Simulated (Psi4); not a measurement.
# SiCNCl2 (SMILES N#C[Si](Cl)Cl): USVWN5/def2-SVP

What is the vertical doublet–quartet gap of SiCNCl2 at USVWN5/def2-SVP? 

Program for the calculation: Psi4 1.11.

3 further runs of the same task are left out: 3 that didn't finish. Runs told in other sessions of the task aren't counted.

### 1 The system as given

The species is SiCNCl2 (5 atoms), meant as a doublet with charge 0. SMILES: `N#C[Si](Cl)Cl`. The shape is that of a PBE0-D4/def2-TZVP optimisation.

Bond lengths: N1–C2 1.153 Å, C2–Si3 1.837 Å, Si3–Cl4 2.030 Å, Si3–Cl5 2.030 Å. Angles: N1–C2–Si3 173.8°, C2–Si3–Cl4 108.0°, C2–Si3–Cl5 108.0°, Cl4–Si3–Cl5 112.0°.

### 2 A single-point energy at USVWN5/def2-SVP

The input, job.in:

```
memory 2200 mb

molecule mol {
  0 2
  N      1.201600    -1.321300     1.493500
  C      0.679800    -0.711000     0.665600
  Si    -0.019800     0.182100    -0.779800
  Cl    -1.952900    -0.397300    -0.997900
  Cl     0.141100     2.173800    -0.422800
  symmetry c1
  no_reorient
  no_com
}

set basis def2-SVP
set reference uks
set puream true
set e_convergence 1e-09
set d_convergence 1e-08
set scf_type pk
set dft_radial_points 99
set dft_spherical_points 590
set maxiter 100

result, w = energy("scf", dft_functional={"name": "SVWN5", "x_functionals": {"LDA_X": {}}, "c_functionals": {"LDA_C_VWN": {}}}, return_wfn=True)
```

On the command line:

```console
psi4 -n 1 job.in job.out
```

job.out:

```text
[...]
  Running in c1 symmetry.
[...]
  Nuclear repulsion =  295.386725315522369
[...]
  Multiplicity = 2
[...]
  Nalpha       = 31
  Nbeta        = 30
[...]
    Number of basis functions: 82
[...]
   @UKS iter   1: -1297.16846011532562    5.85069e-02   7.93341e-03 ADIIS/DIIS
[...]
   @UKS iter  14: -1297.43527513139315   -1.00044e-11   8.76546e-09 DIIS
[...]
   @S^2 Observed:                7.510241041E-01
[...]
    Orbital Energies [Eh]
    ---------------------
    Alpha Occupied:
       1A   -100.310814     2A   -100.310736     3A    -65.212559
       4A    -13.892177     5A     -9.836214     6A     -9.175393
       7A     -9.175323     8A     -7.039573     9A     -7.039569
      10A     -7.032295    11A     -7.032288    12A     -7.031560
      13A     -7.031558    14A     -5.127306    15A     -3.572706
      16A     -3.572421    17A     -3.570785    18A     -0.834637
      19A     -0.807241    20A     -0.783377    21A     -0.556877
      22A     -0.442429    23A     -0.413264    24A     -0.370074
      25A     -0.346422    26A     -0.344013    27A     -0.336674
      28A     -0.325098    29A     -0.320038    30A     -0.315673
      31A     -0.223556
[...]
  @UKS Final Energy: -1297.43527513139315
   => Energetics <=
    Nuclear Repulsion Energy =            295.3867253155223693
    One-Electron Energy =               -2383.6648194412314297
    Two-Electron Energy =                 875.5855645478668521
    DFT Exchange-Correlation Energy =     -84.7427455535508898
    Empirical Dispersion Energy =           0.0000000000000000
    VV10 Nonlocal Energy =                  0.0000000000000000
    Total Energy =                      -1297.4352751313931549
  UHF NO Occupations:
  HONO-2 :   29  A 1.9998956
  HONO-1 :   30  A 1.9997299
[...]
 Multipole Moments:
 ------------------------------------------------------------------------------------
     Multipole            Electronic (a.u.)      Nuclear  (a.u.)        Total (a.u.)
 ------------------------------------------------------------------------------------
 L = 1.  Multiply by 2.5417464519 to convert [e a0] to [Debye]
 Dipole X            :         34.7783934          -35.1258513           -0.3474579
 Dipole Y            :        -35.8882737           36.3485041            0.4602304
 Dipole Z            :         38.1757675          -38.9680424           -0.7922749
 Magnitude           :                                                    0.9799176
[...]
```

Run time: 7.8 s. Hardware: 1 thread of AMD EPYC 9R45 (Zen 5), shared host; peak memory 0.42 GiB.

### 3 The quartet: energy and forces at USVWN5/def2-SVP

The input, job.dat:

```
memory 2200 mb

molecule {
  0 4
  N      2.27069491    -2.49689513     2.82230597
  C      1.28463582    -1.34359527     1.25780171
  Si    -0.03741658     0.34411913    -1.47360843
  Cl    -3.69044615    -0.75078819    -1.88575770
  Cl     0.26664036     4.10788665    -0.79897621
  units bohr
  symmetry c1
  no_reorient
  no_com
}

set {
  basis                   def2-SVP
  reference               uks
  puream                  true
  e_convergence           1e-09
  d_convergence           1e-06
  scf_type                pk
  dft_radial_points       99
  dft_spherical_points    590
  maxiter                 100
  soscf                   true
  soscf_start_convergence 0.001
}

E, wfn = gradient("scf", dft_functional={"name": "SVWN5", "x_functionals": {"LDA_X": {}}, "c_functionals": {"LDA_C_VWN": {}}}, return_wfn=True)
oeprop(wfn, "LOWDIN_CHARGES", "QUADRUPOLE", "MULLIKEN_CHARGES")
print_variables()
```

On the command line:

```console
psi4 -n 1 job.dat job.out
```

job.out:

```text
[...]
  Running in c1 symmetry.
[...]
  Nuclear repulsion =  295.386725426403871
[...]
  Multiplicity = 4
[...]
  Nalpha       = 32
  Nbeta        = 29
[...]
    Number of basis functions: 82
[...]
   @UKS iter   1: -1296.49986854376448    7.27099e-01   1.18619e-02 DIIS/ADIIS
[...]
   @UKS iter  38: -1297.21283971430353   -9.75206e-10   4.16968e-07 SOKS, nmicro=conv
[...]
   @S^2 Observed:                3.752455649E+00
[...]
    Orbital Energies [Eh]
    ---------------------
    Alpha Occupied:
       1A   -100.320896     2A   -100.320818     3A    -65.194392
       4A    -13.896221     5A     -9.849930     6A     -9.185696
       7A     -9.185626     8A     -7.048468     9A     -7.048466
      10A     -7.044697    11A     -7.044691    12A     -7.041717
      13A     -7.041713    14A     -5.108575    15A     -3.554505
      16A     -3.553326    17A     -3.552097    18A     -0.871069
      19A     -0.815878    20A     -0.793110    21A     -0.550766
      22A     -0.445696    23A     -0.418937    24A     -0.378106
      25A     -0.376188    26A     -0.357204    27A     -0.350304
      28A     -0.337998    29A     -0.332425    30A     -0.329512
      31A     -0.218880    32A     -0.100792
[...]
  @UKS Final Energy: -1297.21283971430353
   => Energetics <=
    Nuclear Repulsion Energy =            295.3867254264038706
    One-Electron Energy =               -2383.3145012286336168
    Two-Electron Energy =                 875.4648113192238270
    DFT Exchange-Correlation Energy =     -84.7498752312973380
    Empirical Dispersion Energy =           0.0000000000000000
    VV10 Nonlocal Energy =                  0.0000000000000000
    Total Energy =                      -1297.2128397143035272
  UHF NO Occupations:
  HONO-2 :   30  A 1.0000000
  HONO-1 :   31  A 1.0000000
[...]
  -Total Gradient:
     Atom            X                  Y                   Z
    ------   -----------------  -----------------  -----------------
       1       -0.055407920140     0.062996928887    -0.079803814903
       2        0.059554210302    -0.068991527388     0.091455227205
       3       -0.047465308233     0.041442566524    -0.012541061993
       4        0.037026921809     0.001140840855     0.004661624508
       5        0.006280872031    -0.036577350732    -0.003782654329
[...]
 Multipole Moments:
 ------------------------------------------------------------------------------------
     Multipole            Electronic (a.u.)      Nuclear  (a.u.)        Total (a.u.)
 ------------------------------------------------------------------------------------
 L = 1.  Multiply by 2.5417464519 to convert [e a0] to [Debye]
 Dipole X            :         35.6375189          -35.1258513            0.5116677
 Dipole Y            :        -36.9252849           36.3485041           -0.5767807
 Dipole Z            :         39.6851131          -38.9680424            0.7170707
 Magnitude           :                                                    1.0529341
 L = 2.  Multiply by 1.3450342976 to convert [e a0^2] to [Debye ang]
 Quadrupole XX       :       -314.1747470          278.7520505          -35.4226964
 Quadrupole XY       :        -17.4639427           15.4989662           -1.9649765
[...]
  Mulliken Charges: (a.u.)
   Center  Symbol    Alpha    Beta     Spin     Total
       1     N     3.89926  2.72108  1.17818  0.37966
       2     C     3.39075  2.99147  0.39928 -0.38221
       3    SI     7.39004  6.33296  1.05708  0.27701
       4    CL     8.66000  8.47727  0.18273 -0.13727
       5    CL     8.65996  8.47722  0.18274 -0.13719
   Total alpha = 32.00000, Total beta = 29.00000, Total charge = -0.00000
  Lowdin Charges: (a.u.)
   Center  Symbol    Alpha    Beta     Spin     Total
       1     N     3.90200  2.75315  1.14885  0.34485
[...]
```

Run time: 2 min. Hardware: 1 thread of AMD EPYC 9R45 (Zen 5), shared host; peak memory 0.42 GiB.

### 4 Outcome

At USVWN5/def2-SVP:

| quantity | value |
| --- | --- |
| doublet: total energy | -1297.43528 Eh |
| doublet: dipole moment | 2.49 D |
| doublet: HOMO energy (highest over α and β) | -6.08 eV |
| doublet: LUMO energy (lowest over α and β) | -4.98 eV |
| doublet: ⟨S²⟩ | 0.751 |
| quartet: total energy | -1297.21284 Eh |
| quartet: dipole moment | 2.68 D |
| quartet: HOMO energy (highest over α and β) | -2.74 eV |
| quartet: ⟨S²⟩ | 3.752 |
| quartet: largest force on an atom | 6.639 eV/Å |
| vertical energy of the quartet above the doublet | 6.053 eV |

**Reading.** At this shape the quartet lies 6.05 eV (584 kJ/mol) above the doublet. With no_com the log's rotational constants are taken about the origin, not the centre of mass, so they aren't the molecule's. Mulliken charges (quartet) run from -0.38 on C2 to +0.38 on N1.
